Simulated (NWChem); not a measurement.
System: sulfolane (C$_{4}$H$_{8}$O$_{2}$S); SMILES O=S1(=O)CCCC1

```xyz
15

O      1.2112     0.4122     1.5307
S      0.0000     0.0000     0.8022
O     -1.2112    -0.4122     1.5307
C     -0.4427     1.2885    -0.4387
C      0.1011     0.7658    -1.7729
C     -0.1011    -0.7658    -1.7729
C      0.4427    -1.2885    -0.4387
H     -1.5336     1.3600    -0.4331
H     -0.0048     2.2307    -0.1035
H     -0.4078     1.2407    -2.6176
H      1.1692     0.9989    -1.8575
H      0.4078    -1.2407    -2.6176
H     -1.1692    -0.9989    -1.8575
H      0.0048    -2.2307    -0.1035
H      1.5336    -1.3600    -0.4331
```
Atoms are numbered in this order, from 1.

Results from NWChem. Pople sets run with spherical d functions. All runs use the structure optimised with B3LYP/6-31G* (spherical d). COSMO at M06-2X/6-31G*, default radii, gas-phase geometry; f = (ε − 1)/ε scales the surface charges.

| row | f | electrostatic solvation energy (kcal/mol) |
|---|---|---|
| ε = 1.5 | 0.3333 | -3.66 |
| ε = 2.4 | 0.5833 | withheld |
| ε = 3.9 | 0.7436 | -8.82 |
| ε = 11.7 | 0.9145 | -11.22 |
| ε = 37.5 | 0.9733 | -12.09 |

Q: Fit a straight line of the last column on the one before it, predict the withheld value, and compare with the run.

A: 
1. Means of the 4 shown rows: x = 0.74118, y = -8.948. Slope Σ(x − x̄)(y − ȳ)/Σ(x − x̄)² = -3.280/0.2503 = -13.10; intercept 0.762.
2. The shown rows scatter about the line by 0.098 (root mean square); the largest residual is +0.16, at ε = 3.9.
3. At x = 0.5833 (ε = 2.4; inside the shown range) the line gives -6.88.
4. The run gives -6.71, +0.17 from the line, 1.7 times the scatter.
